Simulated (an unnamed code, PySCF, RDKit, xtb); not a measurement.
# Solving KNO, step by step

Given the formula KNO and nothing else, which arrangement of the atoms is the most stable in the gas at 298.15 K, and what are its properties?

Plan: many cheap relaxations first (GFN2-xTB), then density-functional screening, relaxation at B3LYP-D3(BJ)/def2-SVP, vibrations and a final energy. The numbers are computed, not measured.

7 further runs of the same task are left out: 7 set aside as unsound or not needed.

## 1. Candidates

All bonding patterns within simple valence rules are listed by program: one Lewis structure each, at most two rings and one unusual centre or charged pair. O–O, O–halogen and N–halogen bonds and N–N–N chains are not drawn. That gives 3 candidates.

```csv
label,SMILES,spin
c294,O=[N][K],singlet
c565,[N-]=[O+][K],singlet
c701,[N]1=[O+][K-]1,singlet
```

Candidates are built by distance geometry, with a force field where one applies, in up to four conformers (letters a to d). 2 starts with atoms placed at random are added, to find patterns that the rules miss.

## 2. Cheap relaxation of all starts

All 5 starts are relaxed the same way. One of them, c265 (atoms placed at random), in full:

start.xyz reads:

```xyz
3
c265
K     -1.195260    -0.356260     0.746250
N      1.215200    -0.026570    -0.689830
O      1.149870    -0.221610     1.273280
```

Run with:

```
xtb start.xyz --gfn 2 --opt
```

The log of the run, cut to the lines that bear on the results:

```text
* xtb version 6.7.1
[...]
          :  # basis functions                  12          :
[...]
          :  # electrons                        12          :
[...]
          :  Hamiltonian                  GFN2-xTB          :
[...]
          :  net charge                          0          :
          :  unpaired electrons                  0          :
[...]
   *** convergence criteria satisfied after 32 iterations ***
[...]
   *** GEOMETRY OPTIMIZATION CONVERGED AFTER 11 ITERATIONS ***
[...]
   *** convergence criteria satisfied after 3 iterations ***
[...]
         ::                     SUMMARY                     ::
         :::::::::::::::::::::::::::::::::::::::::::::::::::::
         :: total energy              -7.065528687070 Eh    ::
         :: gradient norm              0.000556211426 Eh/a0 ::
         :: HOMO-LUMO gap              0.022930408800 eV    ::
         ::.................................................::
         :: SCC energy                -7.084268259390 Eh    ::
         :: -> isotropic ES            0.067001557960 Eh    ::
         :: -> anisotropic ES          0.001609642323 Eh    ::
         :: -> anisotropic XC          0.003770974924 Eh    ::
         :: -> dispersion             -0.000753704940 Eh    ::
         :: repulsion energy           0.018739572321 Eh    ::
         :: add. restraining           0.000000000000 Eh    ::
         :: total charge              -0.000000000000 e     ::
         :::::::::::::::::::::::::::::::::::::::::::::::::::::
[...]
         6        1.2182           -0.2603822              -7.0854 (HOMO)
         7        0.7818           -0.2595396              -7.0624 (LUMO)
[...]
     #   Z          covCN         q      C6AA      α(0)
     1  19          1.333     0.578   155.876    39.578
     2   7          1.611    -0.211    26.043     7.510
     3   8          1.567    -0.368    20.287     6.077
[...]
     #   Z sym  total        # sym  WBO       # sym  WBO       # sym  WBO
 ---------------------------------------------------------------------------
     1  19      0.545 --     2      0.399     3      0.147
     2   7      1.917 --     3      1.519     1      0.399
     3   8      1.665 --     2      1.519     1      0.147
 ---------------------------------------------------------------------------
[...]
molecular dipole:
                 x           y           z       tot (Debye)
 q only:       -2.340      -0.210       0.258
   full:       -2.587      -0.279       0.766       6.895
molecular quadrupole (traceless):
[...]
          | TOTAL ENERGY               -7.065528687070 Eh   |
          | GRADIENT NORM               0.000556211426 Eh/α |
          | HOMO-LUMO GAP               0.022930408800 eV   |
           -------------------------------------------------
[...]
```

## 3. The minima found

2 of the 5 relaxations converged; 1 ended on a minimum already found. 1 distinct structure remains:

```csv
label,start,SMILES after,spin,energy (kcal/mol)
c150,random,[N]1[O][K]1 ‡,singlet,0.0
```

‡ marks the bonded skeleton alone, with all bonds drawn single: no Lewis structure was assigned that passes a check against the bond lengths.

## 4. Single points on the low minima

A choice of the minima (the low ones first, few conformers of a pattern, up to a cap) and the lowest that fell apart get a single point at r2SCAN-D4/def2-SVP on the tight-binding geometry, and one at HF/STO-3G for comparison. The lowest singlets are also tried as triplets at the same geometry (label ending in t). The first, c150:

input.yaml reads:

```yaml
crystal:
  periodic: [false, false, false]
  atoms:
    - symbol: K
      position_ang: [-0.808513, 0.098236, -0.804229]
    - symbol: "N"
      position_ang: [0.157622, 0.512410, 1.358498]
    - symbol: O
      position_ang: [-0.869149, -0.188716, 1.320391]
basis:
  gaussian: {orbitals: def2-SVP}
hamiltonian: {xc: r2scan, dispersion: d4}
scf: {lower_state_search: off}
output: {orbitals: {seedname: orbitals}}
```

Run with:

```
dft run input.yaml --threads 1 --pin off --max-ram 2610MiB --events-out events.jsonl --progress --plain --runs-dir runs
```

The log of the run, cut to the lines that bear on the results:

```text
Warning: RAYON_NUM_THREADS=1 ignored (pool sized by the plan → 1); use --threads N
Functional definition: r2SCAN
  name "r2SCAN"
[...]
591 factors; their error is unknown
[...]
mean field -19850.78909742 eV, -729.5030439821 hartree, gradient 3.8e-6 eV, S^2 0.000000; 0 other end points of the search recorded, 0 dependent functions left out
reference -19850.78912730 eV, -729.5030450803 hartree; 17, 17 occupied and 35, 35 virtual orbitals, 591 factors
Total energy: -19850.79595354 eV, -729.5032959397 hartree
Checks for a lower state left out: stability, starts, cluster_reference, orbital_swaps, neighbouring_geometries, increment
```

Run time: 1.9 s. Hardware: 1 thread of Arm Neoverse V2, shared host.

Relative energies in kcal/mol, each column from its lowest structure that stays in one piece:

```csv
label,SMILES,spin,GFN2-xTB,HF/STO-3G,r2SCAN-D4/def2-SVP
c150t,[N]1[O][K]1 ‡,triplet,–,–,0.0
c150,[N]1[O][K]1 ‡,singlet,0.0,0.0,28.9
```

‡ marks the bonded skeleton alone, with all bonds drawn single: no Lewis structure was assigned that passes a check against the bond lengths.

## 5. Refinement at B3LYP-D3(BJ)/def2-SVP

2 candidates are relaxed at B3LYP-D3(BJ)/def2-SVP (chosen among the lowest in one piece, with other spins of them). The first, c150t:

input.yaml reads:

```yaml
crystal:
  periodic: [false, false, false]
  atoms:
    - {symbol: K, position_ang: [-0.808513, 0.098236, -0.804229]}
    - {symbol: N, position_ang: [0.157622, 0.512410, 1.358498]}
    - {symbol: O, position_ang: [-0.869149, -0.188716, 1.320391]}
basis:
  gaussian: {orbitals: def2-SVP}
magnetization: {spin_polarized: true, initial_magnetization: 2}
hamiltonian: {xc: {name: B3LYP}, dispersion: d3bj}
relax: {f_tol: 0.003}
```

Run with:

```
dft run input.yaml --threads 1 --pin off --max-ram 2610MiB --events-out events.jsonl --progress --plain --runs-dir runs
```

The log of the run, cut to the lines that bear on the results:

```text
Warning: RAYON_NUM_THREADS=1 ignored (pool sized by the plan → 1); use --threads N
[...]
Functional definition: B3LYP
  name "B3LYP"
[...]
555 factors; integrals over basis functions are off by at most 2.6e-4 eV
[...]
mean field -19854.97979306 eV, -729.6570492062 hartree, gradient 2.9e-5 eV, S^2 2.008720; 6 other end points of the search recorded, 0 dependent functions left out
[...]
reference -19854.98012916 eV, -729.6570615576 hartree; 18, 16 occupied and 34, 36 virtual orbitals, 555 factors
relax step   1: F+E_penalty+E_count = -19855.04685747 eV  Δ(F+E_penalty+E_count) = +0.000e0 eV  max|allowed force component| = 2.850e0 eV/Å  Δτ_max = 0.0000 Å  (140 SCF iters, accepted)
[...]
relax step   5: F+E_penalty+E_count = -19855.38510915 eV  Δ(F+E_penalty+E_count) = -3.869e-4 eV  max|allowed force component| = 4.516e-3 eV/Å  Δτ_max = 0.0057 Å  (31 SCF iters, accepted)
[...]
relax step   6: F+E_penalty+E_count = -19855.38511095 eV  Δ(F+E_penalty+E_count) = -1.799e-6 eV  max|allowed force component| = 4.676e-4 eV/Å  Δτ_max = 0.0007 Å  (30 SCF iters, accepted)
555 factors; integrals over basis functions are off by at most 2.4e-4 eV
[...]
mean field -19855.31875734 eV, -729.6695059137 hartree, gradient 3.0e-6 eV, S^2 2.009513; 8 other end points of the search recorded, 0 dependent functions left out
[...]
reference -19855.31909075 eV, -729.6695181663 hartree; 18, 16 occupied and 34, 36 virtual orbitals, 555 factors
Total energy: -19855.38544436 eV, -729.6719566165 hartree
Atom 0 at    -0.800223     0.121804    -0.959030 Å, force    -0.000092    -0.000042    -0.000179 eV/Å
Atom 1 at     0.152231     0.510135     1.346114 Å, force    -0.000376    -0.000291     0.000284 eV/Å
Atom 2 at    -0.872048    -0.210009     1.487577 Å, force     0.000468     0.000333    -0.000105 eV/Å
Dipole moment:    -0.441794    -0.092449    -1.828679 e Å
```

It took 26 s on 1 thread of Arm Neoverse V2, shared host.

Energy change by step (eV): 0.0000, -0.3088, -0.3337, -0.3379, -0.3383, -0.3383.

After the run. Bond lengths: K1–N2 2.524 Å, K1–O3 2.470 Å, N2–O3 1.260 Å. Angles: K1–N2–O3 73.0°, N2–K1–O3 29.2°, K1–O3–N2 77.8°.

## 6. The relaxed candidates

```csv
label,spin,r2SCAN-D4/def2-SVP (kcal/mol),"B3LYP-D3(BJ)/def2-SVP, relaxed (kcal/mol)",time
c150t,triplet,0.0,0.0,26 s
c150,singlet,28.9,20.5,8.7 s
```

c150t: Bond lengths: K1–N2 2.524 Å, K1–O3 2.470 Å, N2–O3 1.260 Å. Angles: K1–N2–O3 73.0°, N2–K1–O3 29.2°, K1–O3–N2 77.8°.

c150: Bond lengths: K1–N2 2.621 Å, K1–O3 2.574 Å, N2–O3 1.221 Å. Angles: K1–N2–O3 74.3°, N2–K1–O3 27.2°, K1–O3–N2 78.6°.

## 7. Are they minima? Harmonic frequencies

The lowest few in one piece go on as finalists. Harmonic vibrations at B3LYP-D3(BJ)/def2-SVP test each finalist and give the zero-point energy and the thermal terms. The first, c150t:

input.yaml reads:

```yaml
crystal:
  periodic: [false, false, false]
  atoms:
    - {symbol: K, position_ang: [-0.800223, 0.121804, -0.959030]}
    - {symbol: N, position_ang: [0.152231, 0.510135, 1.346114]}
    - {symbol: O, position_ang: [-0.872048, -0.210009, 1.487577]}
basis:
  gaussian: {orbitals: def2-SVP}
magnetization: {spin_polarized: true, initial_magnetization: 2}
hamiltonian: {xc: {name: B3LYP}, dispersion: d3bj}
scf: {lower_state_search: off}
phonons: {}
```

Run with:

```
dft run input.yaml --threads 1 --pin off --max-ram 2610MiB --events-out events.jsonl --progress --plain --runs-dir runs
```

The log of the run, cut to the lines that bear on the results:

```text
Warning: RAYON_NUM_THREADS=1 ignored (pool sized by the plan → 1); use --threads N
[... 2 set-up lines as earlier in the session ...]
[...]
555 factors; integrals over basis functions are off by at most 2.3e-4 eV
[...]
mean field -19855.31875815 eV, -729.6695059436 hartree, gradient 6.5e-6 eV, S^2 2.009513; 0 other end points of the search recorded, 0 dependent functions left out
[...]
reference -19855.31909156 eV, -729.6695181962 hartree; 18, 16 occupied and 34, 36 virtual orbitals, 555 factors
[...]
555 factors; integrals over basis functions are off by at most 2.3e-4 eV
mean field -19855.31875370 eV, -729.6695057801 hartree, gradient 2.7e-6 eV, S^2 2.009514; 0 other end points of the search recorded, 0 dependent functions left out
[...]
reference -19855.31908715 eV, -729.6695180340 hartree; 18, 16 occupied and 34, 36 virtual orbitals, 555 factors
[...]
555 factors; integrals over basis functions are off by at most 2.3e-4 eV
[...]
reference -19855.31908819 eV, -729.6695180722 hartree; 18, 16 occupied and 34, 36 virtual orbitals, 555 factors
[...]
555 factors; integrals over basis functions are off by at most 2.3e-4 eV
mean field -19855.31874878 eV, -729.6695055993 hartree, gradient 1.2e-6 eV, S^2 2.009506; 0 other end points of the search recorded, 0 dependent functions left out
[...]
reference -19855.31908221 eV, -729.6695178527 hartree; 18, 16 occupied and 34, 36 virtual orbitals, 555 factors
Total energy: -19855.38544517 eV, -729.6719566464 hartree
Atom 0 at    -0.800223     0.121804    -0.959030 Å, force    -0.000110    -0.000050    -0.000226 eV/Å
Atom 1 at     0.152231     0.510135     1.346114 Å, force    -0.000371    -0.000293     0.000330 eV/Å
Atom 2 at    -0.872048    -0.210009     1.487577 Å, force     0.000482     0.000343    -0.000104 eV/Å
Dipole moment:    -0.441794    -0.092449    -1.828679 e Å
Vibrations: 245.37 318.53 1452.91 cm⁻¹, zero-point energy 0.125027 eV
Checks for a lower state left out: stability, starts, cluster_reference, orbital_swaps, neighbouring_geometries, increment
```

Wall time 19 s (1 thread of Arm Neoverse V2, shared host).

## 8. Thermal terms of the finalists

At 298.15 K and 1 atm, ideal gas, rigid rotor and harmonic oscillator:

```csv
label,SMILES,spin,point group,lowest mode (cm⁻¹),zero-point (kcal/mol),G − E (kcal/mol)
c150t,[N]1[O][K]1 ‡,triplet,Cs,245,2.9,-14.2
c150,[N]1[O][K]1 ‡,singlet,Cs,222,3.0,-13.5
```

‡ marks the bonded skeleton alone, with all bonds drawn single: no Lewis structure was assigned that passes a check against the bond lengths.

## 9. Last filter: a higher level

Each finalist gets a single point at CCSD(T)/def2-TZVPP.

c150t, CCSD(T)/def2-TZVPP:

input.yaml reads:

```yaml
crystal:
  periodic: [false, false, false]
  atoms:
    - {symbol: K, position_ang: [-0.800223, 0.121804, -0.959030]}
    - {symbol: N, position_ang: [0.152231, 0.510135, 1.346114]}
    - {symbol: O, position_ang: [-0.872048, -0.210009, 1.487577]}
basis:
  gaussian:
    orbitals: def2-TZVPP
magnetization:
  spin_polarized: true
  initial_magnetization: 2
scf:
  omitted_lower_state_checks: [cluster_reference]
correlation:
  method: ccsd_t
  frozen_orbitals: {O: 1, K: 5, "N": 1}
```

Run with:

```
dft run input.yaml --threads 1 --pin off --max-ram 2610MiB --events-out events.jsonl --progress --plain --runs-dir runs
```

The log of the run, cut to the lines that bear on the results:

```text
Warning: RAYON_NUM_THREADS=1 ignored (pool sized by the plan → 1); use --threads N
Functional definition: HF
  name "HF"
[...]
728 factors; integrals over basis functions are off by at most 6.9e-4 eV
[...]
mean field -19823.01208499 eV, -728.4822576030 hartree, gradient 7.2e-6 eV, S^2 2.040729; 0 other end points of the search recorded, 0 dependent functions left out
7 core orbitals not correlated: weight in the atoms' cores, before any rotation towards them, 1.000 or more for the frozen orbitals, at most 0.000 for the correlated occupied ones
reference -19823.01208499 eV, -728.4822576030 hartree; 11, 9 occupied and 77, 79 virtual orbitals, 728 factors
second order -15.08978537 eV of doubles, -0.00000000 eV of singles
cycle   1  -15.13313311 eV  change   -4.3e-2 eV  update   9.8e-2
[...]
cycle  15  -15.62828567 eV  change   -1.6e-5 eV  update   9.9e-6
perturbative correction -0.53066537 eV, -0.0195015926 hartree
Total energy: -19839.17103602 eV, -729.0760881008 hartree
Checks for a lower state left out: cluster_reference
```

It took 12 s on 1 thread of Arm Neoverse V2, shared host; peak memory 0.5 GiB.

## 10. c150 at CCSD(T)/def2-TZVPP

input.yaml reads:

```yaml
crystal:
  periodic: [false, false, false]
  atoms:
    - {symbol: K, position_ang: [-0.814293, 0.120340, -1.030088]}
    - {symbol: N, position_ang: [0.142696, 0.499614, 1.380502]}
    - {symbol: O, position_ang: [-0.848443, -0.198023, 1.524246]}
basis:
  gaussian: {orbitals: def2-TZVPP}
correlation: {method: ccsd_t, frozen_orbitals: {O: 1, K: 5, "N": 1}}
```

Run with:

```
dft run input.yaml --threads 1 --pin off --max-ram 2610MiB --events-out events.jsonl --progress --plain --runs-dir runs
```

The log of the run, cut to the lines that bear on the results:

```text
Warning: RAYON_NUM_THREADS=1 ignored (pool sized by the plan → 1); use --threads N
[... 2 set-up lines as earlier in the session ...]
[...]
728 factors; integrals over basis functions are off by at most 8.3e-4 eV
[...]
mean field -19821.29629699 eV, -728.4192035571 hartree, gradient 5.2e-6 eV, S^2 0.000000; 4 other end points of the search recorded, 0 dependent functions left out; unrestricted orbitals would lower it
determinant -19821.29629699 eV, -728.4192035571 hartree, with singles and doubles -19837.65503220 eV, -729.0203759880 hartree
determinant -19820.65863365 eV, -728.3957698616 hartree, with singles and doubles -19837.00973773 eV, -728.9966618533 hartree
unrestricted determinant -19822.37650621 eV, -728.4589005139 hartree, S^2 1.0096
7 core orbitals not correlated: weight in the atoms' cores, before any rotation towards them, 1.000 or more for the frozen orbitals, at most 0.000 for the correlated occupied ones
reference -19821.29629699 eV, -728.4192035571 hartree; 10, 10 occupied and 78, 78 virtual orbitals, 728 factors
second order -15.90258059 eV of doubles, -0.00000000 eV of singles
cycle   1  -16.28985184 eV  change    -1.1e0 eV  update   3.7e-2
[...]
cycle  16  -16.34419176 eV  change   -1.4e-5 eV  update   1.5e-5
perturbative correction -0.62364827 eV, -0.0229186512 hartree
Total energy: -19838.26413702 eV, -729.0427601771 hartree
```

Run time: 6.9 s. Hardware: 1 thread of Arm Neoverse V2, shared host.

For c150 the log finds that unrestricted Hartree-Fock orbitals lie lower, a sign to watch the closed-shell reference there.

## 11. The ranking

Energies in kcal/mol from c150t; G adds the thermal terms to the CCSD(T)/def2-TZVPP energy. The columns left of the relaxed level are at the tight-binding geometries.

```csv
label,SMILES,spin,r2SCAN-D4/def2-SVP,B3LYP-D3(BJ)/def2-SVP,HF/def2-TZVPP,MP2/def2-TZVPP,CCSD(T)/def2-TZVPP,G,share at equilibrium,T1
c150t,[N]1[O][K]1 ‡,triplet,0.0,0.0,0.0,0.0,0.0,0.0,100.0 %,0.022
c150,[N]1[O][K]1 ‡,singlet,28.9,20.5,39.6,20.8,20.9,21.6,< 0.1 %,0.030
```

‡ marks the bonded skeleton alone, with all bonds drawn single: no Lewis structure was assigned that passes a check against the bond lengths.

Lowest found: c150t, `[N]1[O][K]1` ‡, a triplet of point group Cs. Bond lengths: K1–N2 2.524 Å, K1–O3 2.470 Å, N2–O3 1.260 Å. Angles: K1–N2–O3 73.0°, N2–K1–O3 29.2°, K1–O3–N2 77.8°.

```xyz
3

K    -0.8002    0.1218   -0.9590
N     0.1522    0.5101    1.3461
O    -0.8720   -0.2100    1.4876
```

‡ marks the bonded skeleton alone, with all bonds drawn single: no Lewis structure was assigned that passes a check against the bond lengths.

## 12. Density, orbitals and dipole (PBE0/def2-TZVPD)

input.yaml reads:

```yaml
crystal:
  periodic: [false, false, false]
  atoms:
    - symbol: K
      position_ang: [-0.800223, 0.121804, -0.959030]
    - symbol: "N"
      position_ang: [0.152231, 0.510135, 1.346114]
    - symbol: O
      position_ang: [-0.872048, -0.210009, 1.487577]
basis:
  gaussian:
    orbitals: def2-TZVPD
magnetization:
  spin_polarized: true
  initial_magnetization: 2
hamiltonian:
  xc: pbe0
output: {forces: true, orbitals: {seedname: orbitals}}
```

Run with:

```
dft run input.yaml --threads 1 --pin off --max-ram 2610MiB --events-out events.jsonl --progress --plain --runs-dir runs
```

The log of the run, cut to the lines that bear on the results:

```text
Warning: RAYON_NUM_THREADS=1 ignored (pool sized by the plan → 1); use --threads N
Functional definition: PBE0
  name "PBE0"
[...]
738 factors; their error is unknown
[...]
mean field -19853.02623684 eV, -729.5852573395 hartree, gradient 2.3e-5 eV, S^2 2.011389; 2 other end points of the search recorded, 0 dependent functions left out
[...]
reference -19853.02629735 eV, -729.5852595632 hartree; 18, 16 occupied and 95, 97 virtual orbitals, 738 factors
Total energy: -19853.02629735 eV, -729.5852595632 hartree
Atom 0 at    -0.800223     0.121804    -0.959030 Å, force     0.001558     0.002401    -0.011523 eV/Å
Atom 1 at     0.152231     0.510135     1.346114 Å, force    -0.308391    -0.216486     0.039679 eV/Å
Atom 2 at    -0.872048    -0.210009     1.487577 Å, force     0.306833     0.214085    -0.028156 eV/Å
Dipole moment:    -0.437991    -0.082019    -1.896387 e Å
```

Wall time 5.7 s (1 thread of Arm Neoverse V2, shared host).

(Part 1 of 2 ends here.)
